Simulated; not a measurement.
**BiH2: what a guessed cell relaxes into**

The task: take a trial cell of BiH2 to zero force and stress, then test the end with a random kick.

Program: an electronic-structure code. Level of theory: DFT PBE, scalar-relativistic, plane waves, PAW. These are calculated values, not measurements.

### 1 The system as given

The structure is hexagonal, space group P6/mmm (No. 191). The conventional cell has a = 2.942 Å, b = 2.942 Å, c = 6.538 Å, α = 90.00°, β = 90.00°, γ = 120.00°. Bi (site symmetry 6/mmm) has 6 H at 1.70 Å as nearest neighbours. H (site symmetry -6m2) is surrounded by 3 H at 1.70 Å and 3 Bi at 1.70 Å.

Structure file:

```cif
data_structure
_symmetry_space_group_name_H-M 'P 1'
_symmetry_Int_Tables_number 1
_cell_length_a 2.9415
_cell_length_b 2.9415
_cell_length_c 6.5382
_cell_angle_alpha 90.000
_cell_angle_beta 90.000
_cell_angle_gamma 120.000
_cell_volume 48.99
loop_
_atom_site_label
_atom_site_type_symbol
_atom_site_fract_x
_atom_site_fract_y
_atom_site_fract_z
_atom_site_occupancy
Bi1 Bi 0.00000 0.00000 0.00000 1
H1 H 0.33333 0.66667 0.00000 1
H2 H 0.66667 0.33333 0.00000 1
```

The cell is invented: random cell by space group and Wyckoff sites (P6/mmm, No. 191). The dimensions are guesses.

### 2 A first look at the guess

input.yaml

```yaml
crystal:
  lattice:
    - [2.94150707, 0.0, 0.0]
    - [-1.47075354, 2.54741985, 0.0]
    - [0.0, 0.0, 6.53818525]
  atoms:
    - { symbol: Bi, position: [0.0, 0.0, 0.0] }
    - { symbol: H, position: [0.33333333, 0.66666667, 0.0] }
    - { symbol: H, position: [0.66666667, 0.33333333, 0.0] }
basis:
  ecutwfc: 420
kpoints:
  mp_grid: { grid: [6, 6, 4] }
hamiltonian:
  xc: pbe
scf:
  occupations: { method: gaussian, width: 0.1 }
  lower_state_search: "off"
output:
  forces: true
  stress: true
  eigenvalues: true
```

On the command line:

```sh
$ dft run input.yaml --threads 1 --pin off --max-ram 2048MiB --backend cpu --events-out ev --progress --plain --runs-dir out
```

The log of the run (excerpt; [...] marks lines left out):

```text
Warning: RAYON_NUM_THREADS=1 ignored (pool sized by the plan → 1); use --threads N
[...]
Pseudopotentials: kind: paw
Pseudopotential: Bi, paw, valence charge 15, recommended cutoff 420 eV (normal), Bi.paw
Pseudopotential: H, paw, valence charge 1, recommended cutoff 420 eV (normal), H.paw
Functional definition: PBE
[...]
Crystal: 3 atoms, lattice volume = 48.992 Å³
Basis set: ecut = 420 eV, 921 PW (Γ), exchange–correlation on 40×40×90 points (8 copies of the dense FFT grid, shifted against one another)
Bands: 13, of which v1, the nominal top of the filled ones, is band 9 counted from 1 (8 counted from 0)
Symmetry: 24 space group operations
Space group: P6/mmm (ITA 191), of the structure as read, at distance tolerance 3.7e-5 Å
[...]
SCF converged after 6 iterations
Free energy (F): -12419.287232 eV
[...]
E sigma→0 (E₀):  -12419.286201 eV
Entropy (-TS):   -0.002063 eV (-0.688 meV/atom)
Fermi energy:    6.837656 eV
[...]
--- Forces (eV/Å), atoms counted from 1 ---
  atom   1  Bi    -0.00000000    -0.00000000     0.00000000
  atom   2  H      0.00000000     0.00000000     0.00000000
  atom   3  H     -0.00000000    -0.00000000     0.00000000
[...]
--- Stress (GPa, compression-positive) ---
       92.929134      -0.000000       0.000000
        0.000000      92.929134       0.000000
        0.000000       0.000000      -0.058710
  P = ⅓ Tr σ = 61.9332 GPa (619.332 kbar)
--- Band table (eV; the first three rows and the last of 21) ---
  k-point 0: bands = ["-18.3508", "-17.9087", "-17.9087", "-16.7765", "-16.7765", "-11.8237", "1.6949", "4.0382", "8.0471", "14.4397", "14.8429", "14.8429", "15.0795"]
[...]
```

Run time: 1.8 s. Hardware: 1 thread of Arm Neoverse N1, shared host; peak memory 0.28 GiB.

From the probe: pressure 61.9 GPa, largest force 0.00 eV/Å, gap on this mesh none (metal). A cheap, loose relaxation comes first.

### 3 Coarse relaxation

Changes to input.yaml since step 2:

```diff
@@ -22 +22,6 @@
   eigenvalues: true
+relax:
+  adjacent_minimum: "off"
+  f_tol: 0.04
+  max_steps: 70
+  cell: { stress_tol: 0.4 }
```

On the command line:

```sh
$ dft run input.yaml --threads 1 --pin off --max-ram 2048MiB --backend cpu --events-out ev --progress --plain --runs-dir out
```

The log of the run:

```text
Warning: RAYON_NUM_THREADS=1 ignored (pool sized by the plan → 1); use --threads N
Engine: dft, aarch64-unknown-linux-gnu
[... 4 set-up lines as earlier in the session ...]
  parameter kappa = 0.804
  parameter beta = 0.06672455060314922
  exchange = pbe_x(kappa = kappa, mu = beta*pi^2/3)
  correlation = pbe_c(beta = beta)
Crystal: 3 atoms, lattice volume = 48.992 Å³
Basis set: ecut = 420 eV, 921 PW (Γ), exchange–correlation on 40×40×90 points (8 copies of the dense FFT grid, shifted against one another)
Bands: 13, of which v1, the nominal top of the filled ones, is band 9 counted from 1 (8 counted from 0)
[... 2 set-up lines as earlier in the session ...]
k-points: 21 of 144
Non-local potential: Bi, projectors of the file, l = 0: 2, l = 1: 2, l = 2: 2, l = 3: 2
Non-local potential: H, projectors of the file, l = 0: 2, l = 1: 1
PAW form: soft (Blöchl's): semilocal exchange-correlation on the pseudo side does not see the compensation charge
PAW one-centre angular grid: Bi, 590 points (default); XC on 64 Gauss nodes
PAW one-centre angular grid: H, 110 points (default); XC on 64 Gauss nodes
Initial density: superposition of atomic densities (neutral atoms: chi_scale 0, normalization atom), corrected by the library's trained network
Initial wavefunctions: pseudopotential atomic-orbital guess
Functional: x = pbe(κ = 0.804, μ = 0.2195149727645171), c = pbe(β = 0.06672455060314922)
SCF iter   1: F=—  HF=-12419.285557 eV  |F-HF|=—  |Δ(HF+E_count)|=         —  Δρ=2.07e-2  dr2=1.38e-1  ethr=1.77e-3  ⟨swp⟩=7.2  Hψ=1948  notcnv=0
preconditioner: auto → none  [insulator: Δε(μ)=0.321 eV  Ē_g=23.088 eV  σ=0.100 eV  W_gap=0.97  n_scr=4 (ndim 8)  ℏωp=21.9 eV  f_vac=0.294  D(μ)=0.11/eV (n_scr^D=0)  ε∞_Penn≈1.9]
SCF iter   2: F=—  HF=-12419.280254 eV  |F-HF|=—  |Δ(HF+E_count)|=   5.30e-3  Δρ=9.90e-3  dr2=2.94e-2  ethr=8.13e-4  ⟨swp⟩=2.0  Hψ=529  notcnv=0  defer=9
preconditioner: auto → LDOS  [insulator: Δε(μ)=0.231 eV  Ē_g=23.225 eV  σ=0.100 eV  W_gap=0.88  n_scr=4 (ndim 8)  ℏωp=21.9 eV  f_vac=0.337  D(μ)=0.41/eV (n_scr^D=2)  ε∞_Penn≈1.9  β→1.0]
SCF iter   3: F=—  HF=-12419.287588 eV  |F-HF|=—  |Δ(HF+E_count)|=   7.33e-3  Δρ=1.46e-3  dr2=7.93e-4  ethr=1.73e-4  ⟨swp⟩=3.3  Hψ=504  notcnv=0  defer=9
SCF iter   4: F=—  HF=-12419.287235 eV  |F-HF|=—  |Δ(HF+E_count)|=   3.53e-4  Δρ=2.28e-4  dr2=2.89e-5  ethr=4.67e-6  ⟨swp⟩=2.0  Hψ=438  notcnv=0  defer=9
SCF iter   5: F=—  HF=-12419.287232 eV  |F-HF|=—  |Δ(HF+E_count)|=   2.49e-6  Δρ=2.73e-5  dr2=2.56e-7  ethr=1.70e-7  ⟨swp⟩=2.4  Hψ=447  notcnv=0  defer=9
iter 6 did not close the SCF: its close was put off until two iterations running show no level that it waits for move by more than its bar (scf_convergence_deferred on its scf_iter line)
SCF iter   6: F=-12419.287232 eV  HF=-12419.287232 eV  |F-HF|=1.82e-8  |Δ(HF+E_count)|=   4.58e-8  Δρ=5.41e-6  dr2=2.26e-8  ethr=5.88e-10  ⟨swp⟩=11.1  Hψ=1739  notcnv=0
iter 7 did not close the SCF: its close was put off until two iterations running show no level that it waits for move by more than its bar (scf_convergence_deferred on its scf_iter line)
SCF iter   7: F=-12419.287232 eV  HF=-12419.287232 eV  |F-HF|=9.09e-11  |Δ(HF+E_count)|=   5.73e-9  Δρ=6.69e-7  dr2=2.37e-10  ethr=1.33e-10  ⟨swp⟩=3.3  Hψ=1032  notcnv=0
SCF iter   8: F=-12419.287232 eV  HF=-12419.287232 eV  |F-HF|=1.82e-12  |Δ(HF+E_count)|=  8.19e-11  Δρ=3.82e-8  dr2=4.95e-13  ethr=1.39e-12  ⟨swp⟩=1.6  Hψ=820  notcnv=0
SCF 1 converged in 8 iterations: F = -12419.287232 eV  dr2 = 4.95e-13
relax step   1: F+E_penalty+E_count = -12419.28723243 eV  Δ(F+E_penalty+E_count) = +0.000e0 eV  max|allowed force component| = 5.590e-18 eV/Å  Δτ_max = 0.0000 Å  P = +61.933 GPa  Ω = 48.992 Å³  (8 SCF iters, dr2 threshold 1.00e-7 eV, accepted)
Crystal: 3 atoms, lattice volume = 53.884 Å³
Basis set: ecut = 420 eV, 1041 PW (Γ), exchange–correlation on 40×40×90 points (8 copies of the dense FFT grid, shifted against one another)
Initial density: handed on by an earlier stage of this run
Initial wavefunctions: those handed on with the density
iter 1 solved again at ethr=8.01e-5 eV; its pass at ethr=3.10e-3 eV (dr2=1.36e-2 eV) is discarded
SCF iter   1: F=—  HF=-12421.604351 eV  |F-HF|=—  |Δ(HF+E_count)|=         —  Δρ=6.28e-3  dr2=1.40e-2  ethr=8.01e-5  ⟨swp⟩=1.6  Hψ=2410  notcnv=0
preconditioner: auto → LDOS  [metal: Δε(μ)=0.004 eV  Ē_g=22.476 eV  σ=0.100 eV  W_gap=0.02  n_scr=4 (ndim 8)  ℏωp=20.9 eV  f_vac=0.378  D(μ)=3.92/eV (n_scr^D=36)  β→1.0]
SCF iter   2: F=—  HF=-12421.601998 eV  |F-HF|=—  |Δ(HF+E_count)|=   2.35e-3  Δρ=4.20e-3  dr2=1.02e-2  ethr=8.01e-5  ⟨swp⟩=2.3  Hψ=522  notcnv=0
SCF iter   3: F=—  HF=-12421.601200 eV  |F-HF|=—  |Δ(HF+E_count)|=   7.98e-4  Δρ=1.95e-3  dr2=1.57e-3  ethr=5.98e-5  ⟨swp⟩=2.0  Hψ=407  notcnv=0
SCF iter   4: F=—  HF=-12421.601040 eV  |F-HF|=—  |Δ(HF+E_count)|=   1.60e-4  Δρ=1.19e-3  dr2=7.05e-4  ethr=9.25e-6  ⟨swp⟩=2.5  Hψ=471  notcnv=0
SCF iter   5: F=—  HF=-12421.600952 eV  |F-HF|=—  |Δ(HF+E_count)|=   8.76e-5  Δρ=2.88e-4  dr2=4.54e-5  ethr=4.15e-6  ⟨swp⟩=1.0  Hψ=273  notcnv=0
SCF iter   6: F=—  HF=-12421.600968 eV  |F-HF|=—  |Δ(HF+E_count)|=   1.55e-5  Δρ=3.39e-5  dr2=1.24e-6  ethr=2.67e-7  ⟨swp⟩=2.5  Hψ=352  notcnv=0
SCF iter   7: F=-12421.600968 eV  HF=-12421.600968 eV  |F-HF|=5.86e-9  |Δ(HF+E_count)|=   2.12e-7  Δρ=1.22e-5  dr2=8.45e-8  ethr=1.76e-9  ⟨swp⟩=8.3  Hψ=1554  notcnv=0
SCF 2 converged in 7 iterations: F = -12421.600968 eV  dr2 = 8.45e-8
relax step   2: F+E_penalty+E_count = -12421.60096803 eV  Δ(F+E_penalty+E_count) = -2.314e0 eV  max|allowed force component| = 8.674e-19 eV/Å  Δτ_max = 0.0000 Å  P = +41.171 GPa  Ω = 53.884 Å³  energy of the carried Pulay correction = -4.903e-3 eV  (7 SCF iters, dr2 threshold 3.00e-7 eV, accepted)
Crystal: 3 atoms, lattice volume = 58.991 Å³
Basis set: ecut = 420 eV, 1173 PW (Γ), exchange–correlation on 40×40×90 points (8 copies of the dense FFT grid, shifted against one another)
iter 1 solved again at ethr=2.39e-4 eV; its pass at ethr=3.10e-3 eV (dr2=4.06e-2 eV) is discarded
SCF iter   1: F=—  HF=-12423.241328 eV  |F-HF|=—  |Δ(HF+E_count)|=         —  Δρ=6.50e-3  dr2=4.04e-2  ethr=2.39e-4  ⟨swp⟩=1.4  Hψ=2297  notcnv=0
preconditioner: auto → LDOS  [metal: Δε(μ)=0.069 eV  Ē_g=21.766 eV  σ=0.100 eV  W_gap=0.34  n_scr=4 (ndim 8)  ℏωp=19.9 eV  f_vac=0.378  D(μ)=3.53/eV (n_scr^D=36)  β→1.0]
SCF iter   2: F=—  HF=-12423.237208 eV  |F-HF|=—  |Δ(HF+E_count)|=   4.12e-3  Δρ=5.99e-3  dr2=2.73e-2  ethr=2.38e-4  ⟨swp⟩=2.3  Hψ=529  notcnv=0
SCF iter   3: F=—  HF=-12423.233561 eV  |F-HF|=—  |Δ(HF+E_count)|=   3.65e-3  Δρ=1.47e-3  dr2=2.00e-3  ethr=1.61e-4  ⟨swp⟩=3.0  Hψ=527  notcnv=0
SCF iter   4: F=—  HF=-12423.233609 eV  |F-HF|=—  |Δ(HF+E_count)|=   4.83e-5  Δρ=3.18e-4  dr2=6.79e-5  ethr=1.17e-5  ⟨swp⟩=1.0  Hψ=321  notcnv=0
SCF iter   5: F=—  HF=-12423.233591 eV  |F-HF|=—  |Δ(HF+E_count)|=   1.83e-5  Δρ=5.83e-5  dr2=3.89e-6  ethr=3.99e-7  ⟨swp⟩=2.3  Hψ=343  notcnv=0
SCF iter   6: F=-12423.233592 eV  HF=-12423.233592 eV  |F-HF|=3.34e-8  |Δ(HF+E_count)|=   1.18e-6  Δρ=1.46e-5  dr2=2.34e-7  ethr=1.76e-9  ⟨swp⟩=5.7  Hψ=1674  notcnv=0
SCF 3 converged in 6 iterations: F = -12423.233592 eV  dr2 = 2.34e-7
relax step   3: F+E_penalty+E_count = -12423.23359204 eV  Δ(F+E_penalty+E_count) = -1.633e0 eV  max|allowed force component| = 4.096e-19 eV/Å  Δτ_max = 0.0000 Å  P = +27.737 GPa  Ω = 58.991 Å³  energy of the carried Pulay correction = -9.551e-3 eV  (6 SCF iters, dr2 threshold 3.00e-7 eV, accepted)
[... from here on, the SCF cycles and remarks between the steps are left out ...]
relax step   4: F+E_penalty+E_count = -12424.36546050 eV  Δ(F+E_penalty+E_count) = -1.132e0 eV  max|allowed force component| = 3.855e-19 eV/Å  Δτ_max = 0.0000 Å  P = +16.778 GPa  Ω = 63.699 Å³  energy of the carried Pulay correction = -1.347e-2 eV  (9 SCF iters, dr2 threshold 3.00e-7 eV, accepted)
relax step   5: F+E_penalty+E_count = -12425.03227591 eV  Δ(F+E_penalty+E_count) = -6.668e-1 eV  max|allowed force component| = 2.024e-18 eV/Å  Δτ_max = 0.0000 Å  P = +9.223 GPa  Ω = 68.954 Å³  energy of the carried Pulay correction = -1.747e-2 eV  (7 SCF iters, dr2 threshold 3.00e-7 eV, accepted)
relax step   6: F+E_penalty+E_count = -12425.36607897 eV  Δ(F+E_penalty+E_count) = -3.338e-1 eV  max|allowed force component| = 1.349e-18 eV/Å  Δτ_max = 0.0000 Å  P = +2.342 GPa  Ω = 71.379 Å³  energy of the carried Pulay correction = -1.920e-2 eV  (6 SCF iters, dr2 threshold 3.00e-7 eV, accepted)
relax step   7: F+E_penalty+E_count = -12425.41111145 eV  Δ(F+E_penalty+E_count) = -4.503e-2 eV  max|allowed force component| = 4.337e-19 eV/Å  Δτ_max = 0.0000 Å  P = -0.584 GPa  Ω = 69.989 Å³  energy of the carried Pulay correction = -1.821e-2 eV  (5 SCF iters, dr2 threshold 3.00e-7 eV, accepted)
relax step   8: F+E_penalty+E_count = -12425.43167375 eV  Δ(F+E_penalty+E_count) = -2.056e-2 eV  max|allowed force component| = 1.205e-18 eV/Å  Δτ_max = 0.0000 Å  P = -1.351 GPa  Ω = 66.665 Å³  energy of the carried Pulay correction = -1.575e-2 eV  (5 SCF iters, dr2 threshold 3.00e-7 eV, accepted)
relax step   9: F+E_penalty+E_count = -12425.46595084 eV  Δ(F+E_penalty+E_count) = -3.428e-2 eV  max|allowed force component| = 4.969e-19 eV/Å  Δτ_max = 0.0000 Å  P = -1.015 GPa  Ω = 62.613 Å³  energy of the carried Pulay correction = -1.256e-2 eV  (6 SCF iters, dr2 threshold 3.00e-7 eV, accepted)
relax step  10: F+E_penalty+E_count = -12425.51462767 eV  Δ(F+E_penalty+E_count) = -4.868e-2 eV  max|allowed force component| = 5.782e-19 eV/Å  Δτ_max = 0.0000 Å  P = -0.965 GPa  Ω = 58.758 Å³  energy of the carried Pulay correction = -9.311e-3 eV  (8 SCF iters, dr2 threshold 3.00e-7 eV, accepted)
relax step  11: F+E_penalty+E_count = -12425.59683716 eV  Δ(F+E_penalty+E_count) = -8.221e-2 eV  max|allowed force component| = 6.325e-20 eV/Å  Δτ_max = 0.0000 Å  P = -1.180 GPa  Ω = 54.987 Å³  energy of the carried Pulay correction = -5.901e-3 eV  (6 SCF iters, dr2 threshold 3.00e-7 eV, accepted)
relax step  12: F+E_penalty+E_count = -12425.70675035 eV  Δ(F+E_penalty+E_count) = -1.099e-1 eV  max|allowed force component| = 1.123e-18 eV/Å  Δτ_max = 0.0000 Å  P = -1.409 GPa  Ω = 51.243 Å³  energy of the carried Pulay correction = -2.265e-3 eV  (6 SCF iters, dr2 threshold 3.00e-7 eV, accepted)
relax step  13: F+E_penalty+E_count = -12425.85131130 eV  Δ(F+E_penalty+E_count) = -1.446e-1 eV  max|allowed force component| = 9.475e-19 eV/Å  Δτ_max = 0.0000 Å  P = -1.576 GPa  Ω = 47.539 Å³  energy of the carried Pulay correction = +1.609e-3 eV  (7 SCF iters, dr2 threshold 3.00e-7 eV, accepted)
relax step  14: F+E_penalty+E_count = -12425.94548963 eV  Δ(F+E_penalty+E_count) = -9.418e-2 eV  max|allowed force component| = 6.264e-19 eV/Å  Δτ_max = 0.0000 Å  P = -0.589 GPa  Ω = 43.725 Å³  energy of the carried Pulay correction = +5.922e-3 eV  (6 SCF iters, dr2 threshold 3.00e-7 eV, accepted)
relax step  15: F+E_penalty+E_count = -12425.94914871 eV  Δ(F+E_penalty+E_count) = -3.659e-3 eV  max|allowed force component| = 1.373e-18 eV/Å  Δτ_max = 0.0000 Å  P = -0.066 GPa  Ω = 43.077 Å³  energy of the carried Pulay correction = +6.690e-3 eV  (6 SCF iters, dr2 threshold 3.00e-7 eV, accepted)
relax step  16: F+E_penalty+E_count = -12426.16022542 eV  Δ(F+E_penalty+E_count) = -2.111e-1 eV  max|allowed force component| = 6.385e-19 eV/Å  Δτ_max = 0.0000 Å  P = +5.568 GPa  Ω = 43.077 Å³  stress off target by 8.48e0 GPa  SCF on the basis re-selected at this cell (its energy is not comparable with the rows above)  (7 SCF iters)
relax step  17: F+E_penalty+E_count = -12426.23714329 eV  Δ(F+E_penalty+E_count) = -7.692e-2 eV  max|allowed force component| = 2.891e-19 eV/Å  Δτ_max = 0.0000 Å  P = +0.077 GPa  Ω = 46.175 Å³  energy of the carried Pulay correction = -2.749e-3 eV  (7 SCF iters, dr2 threshold 3.00e-7 eV, accepted)
iter 1 solved again at ethr=2.25e-7 eV; its pass at ethr=3.10e-3 eV (dr2=3.82e-5 eV) is discarded
SCF iter   1: F=—  HF=-12426.238520 eV  |F-HF|=—  |Δ(HF+E_count)|=         —  Δρ=5.06e-4  dr2=8.27e-6  ethr=2.25e-7  ⟨swp⟩=3.6  Hψ=2258  notcnv=0
preconditioner: auto → none  [insulator: Δε(μ)=0.200 eV  Ē_g=10.713 eV  σ=0.100 eV  W_gap=0.61  n_scr=8 (ndim 8)  ℏωp=14.5 eV  f_vac=0.000  D(μ)=2.69/eV (n_scr^D=26)  ε∞_Penn≈2.8]
SCF iter   2: F=—  HF=-12426.239561 eV  |F-HF|=—  |Δ(HF+E_count)|=   1.04e-3  Δρ=2.49e-4  dr2=1.23e-6  ethr=4.86e-8  ⟨swp⟩=2.0  Hψ=320  notcnv=0
SCF iter   3: F=—  HF=-12426.239848 eV  |F-HF|=—  |Δ(HF+E_count)|=   2.87e-4  Δρ=5.79e-5  dr2=2.42e-7  ethr=7.24e-9  ⟨swp⟩=2.0  Hψ=333  notcnv=0
SCF iter   4: F=—  HF=-12426.239864 eV  |F-HF|=—  |Δ(HF+E_count)|=   1.59e-5  Δρ=3.15e-6  dr2=3.05e-9  ethr=1.43e-9  ⟨swp⟩=1.9  Hψ=320  notcnv=0
iter 5 did not close the SCF: its close was put off for the readings that it lacked (scf_convergence_deferred on its scf_iter line)
SCF iter   5: F=-12426.239864 eV  HF=-12426.239864 eV  |F-HF|=1.04e-8  |Δ(HF+E_count)|=   9.62e-9  Δρ=1.74e-6  dr2=4.01e-10  ethr=1.79e-11  ⟨swp⟩=2.0  Hψ=372  notcnv=0
SCF iter   6: F=-12426.239864 eV  HF=-12426.239864 eV  |F-HF|=1.82e-12  |Δ(HF+E_count)|=   1.05e-8  Δρ=2.05e-7  dr2=1.64e-11  ethr=2.36e-12  ⟨swp⟩=2.4  Hψ=925  notcnv=0
SCF 18 converged in 6 iterations: F = -12426.239864 eV  dr2 = 1.64e-11
relax step  18: F+E_penalty+E_count = -12426.23986380 eV  Δ(F+E_penalty+E_count) = -2.721e-3 eV  max|allowed force component| = 4.337e-19 eV/Å  Δτ_max = 0.0000 Å  P = +0.080 GPa  Ω = 46.175 Å³  stress off target by 8.52e-2 GPa  SCF on the basis re-selected at this cell (its energy is not comparable with the rows above)  (6 SCF iters)
basis re-selected at this cell: Δ(F+E_penalty+E_count) = -2.721e-3 eV, ΔP = +0.003 GPa vs the last step (what re-selecting the basis moved, of the pressure what is left beyond the Pulay correction that the steps carried, after the strain that the cell walked since its last selection, with what the two solves' SCF thresholds leave and, on support functions, any second-order correction that the steps lacked; it is no measure of the basis error at this ecutwfc). This SCF's stress stands 8.52e-2 GPa from its target on what of the cell is left free (relax.cell.stress_tol is 4.00e-1 GPa) and its largest allowed force component is 4.34e-19 eV/Å (relax.f_tol is 4.00e-2 eV/Å): within both
SCF converged after 6 iterations
Free energy (F): -12426.239864 eV
Harris-Foulkes:  -12426.239864 eV  (|F-HF|=1.82e-12)
Internal energy: -12426.226385 eV  (E = F + TS)
E sigma→0 (E₀):  -12426.233125 eV
Entropy (-TS):   -0.013478 eV (-4.493 meV/atom)
Fermi energy:    7.128789 eV
--- Per-component energies (eV) ---
  E_band       = -144.795322
  E_kinetic    = 327.214996
  E_local      = -1676.754825  (includes V_loc(G=0)·N_el)
  E_nonlocal   = 564.449060
  E_hartree    = 547.258106
  E_xc         = -168.564165
  E_vxc        = -166.487020  (∫ρ·V_xc dr)
  E_paw        = -10664.268564  (= ΣΔE_a)
  E_vpaw       = -287.731305  (= ΣTr[D̂ρ^β])
  E_aug_tail   = -0.002608  (compensation charges beyond the density's cutoff)
  E_ewald      = -1355.558386
  E_smearing   = -0.013478  (= −TS)
  E_closure    = -0.000000  (closes the sum)
  Σ components = -12426.239864   (vs F -12426.239864, Δ=0.00e0)
--- Forces (eV/Å), atoms counted from 1 ---
  atom   1  Bi     0.00000000     0.00000000     0.00000000
  atom   2  H      0.00000000    -0.00000000    -0.00000000
  atom   3  H     -0.00000000     0.00000000     0.00000000
  max |Σ_I F_I| component: 1.06e-31 eV/Å
--- Stress (GPa, compression-positive) ---
        0.085205      -0.000000       0.000000
       -0.000000       0.085205       0.000000
        0.000000       0.000000       0.069035
  P = ⅓ Tr σ = 0.0798 GPa (0.798 kbar)
--- Band table (eV; the first three rows and the last of 21) ---
  k-point 0: bands = ["-15.8477", "-15.8352", "-15.8352", "-15.7329", "-15.7329", "-5.6675", "7.1939", "7.2066", "8.9620", "8.9620", "9.3721", "12.8228", "14.7494"]
  k-point 1: bands = ["-15.8331", "-15.8331", "-15.7836", "-15.7516", "-15.7516", "-5.2279", "5.4334", "7.3509", "7.7159", "9.4599", "9.4599", "15.2930", "15.2930"]
  k-point 2: bands = ["-15.8311", "-15.8311", "-15.7703", "-15.7703", "-15.7195", "-4.6645", "3.3007", "7.5178", "8.0779", "10.0646", "10.0646", "15.3045", "16.2559"]
  k-point 20: bands = ["-15.8130", "-15.8130", "-15.7858", "-15.7858", "-15.6683", "-2.3747", "2.2964", "2.2964", "5.1343", "11.0254", "11.0254", "13.9300", "13.9300"]
--- Relaxed structure (16 steps of the walk, 16 accepted, 2 SCFs on fresh bases) ---
  F+E_penalty+E_count = -12426.23986380 eV   max|allowed force component| = 4.337e-19 eV/Å   (the final SCF, on the basis selected at the relaxed cell)
  cell:  # Å, volume = 46.1748 Å³
    - [3.8949225222387374, 3.822419253816231e-9, 0.0]
    - [-1.9474612644296807, 3.373101848119697, 0.0]
    - [0.0, 0.0, 3.5146051676722467]
  atoms:
    - { symbol: Bi, position: [-4.638559002000763e-34, -3.636925523242509e-34, 0.0] }
    - { symbol: H, position: [0.3333333333333333, 0.6666666666666666, 0.0] }
    - { symbol: H, position: [0.6666666666666666, 0.3333333333333333, 0.0] }
```

Run time: 35 s. Hardware: 1 thread of Arm Neoverse N1, shared host; peak memory 0.29 GiB.

Relaxation path:

| step | E - E(step 1) (eV/cell) | largest force component (eV/Å) | pressure (GPa) | volume (Å³) |
| --- | --- | --- | --- | --- |
| 1 | 0.0000 | 0.0000 | 61.93 | 48.99 |
| 2 | -2.3137 | 0.0000 | 41.17 | 53.88 |
| 3 | -3.9464 | 0.0000 | 27.74 | 58.99 |
| 4 | -5.0782 | 0.0000 | 16.78 | 63.70 |
| 5 | -5.7450 | 0.0000 | 9.22 | 68.95 |
| 6 | -6.0788 | 0.0000 | 2.34 | 71.38 |
| 7 | -6.1239 | 0.0000 | -0.58 | 69.99 |
| 8 | -6.1444 | 0.0000 | -1.35 | 66.67 |
| 9 | -6.1787 | 0.0000 | -1.01 | 62.61 |
| 10 | -6.2274 | 0.0000 | -0.96 | 58.76 |
| 11 | -6.3096 | 0.0000 | -1.18 | 54.99 |
| 12 | -6.4195 | 0.0000 | -1.41 | 51.24 |
| 13 | -6.5641 | 0.0000 | -1.58 | 47.54 |
| 14 | -6.6583 | 0.0000 | -0.59 | 43.72 |
| 15 | -6.6619 | 0.0000 | -0.07 | 43.08 |
| 16 | -6.8730 | 0.0000 | 5.57 | 43.08 |
| 17 | -6.9499 | 0.0000 | 0.08 | 46.17 |
| 18 | -6.9526 | 0.0000 | 0.08 | 46.17 |

Step 1 is the start. Steps 16, 18 each repeat the geometry before them on a plane-wave basis chosen anew, so the energy can jump there without any move.

|  | before | after | change |
| --- | --- | --- | --- |
| a (Å) | 2.942 | 3.895 | +32.4 % |
| b (Å) | 2.942 | 3.895 | +32.4 % |
| c (Å) | 6.538 | 3.515 | -46.2 % |
| volume (Å³/atom) | 16.33 | 15.39 | -5.8 % |
| shortest distance (Å) | 1.698 | 2.249 | +32.4 % |
| space group (0.01 Å) | P6/mmm | P6/mmm | same |

The run keeps the 24 symmetry operations of the start, so it could not have lowered the symmetry.

[end of part 1 of 4]
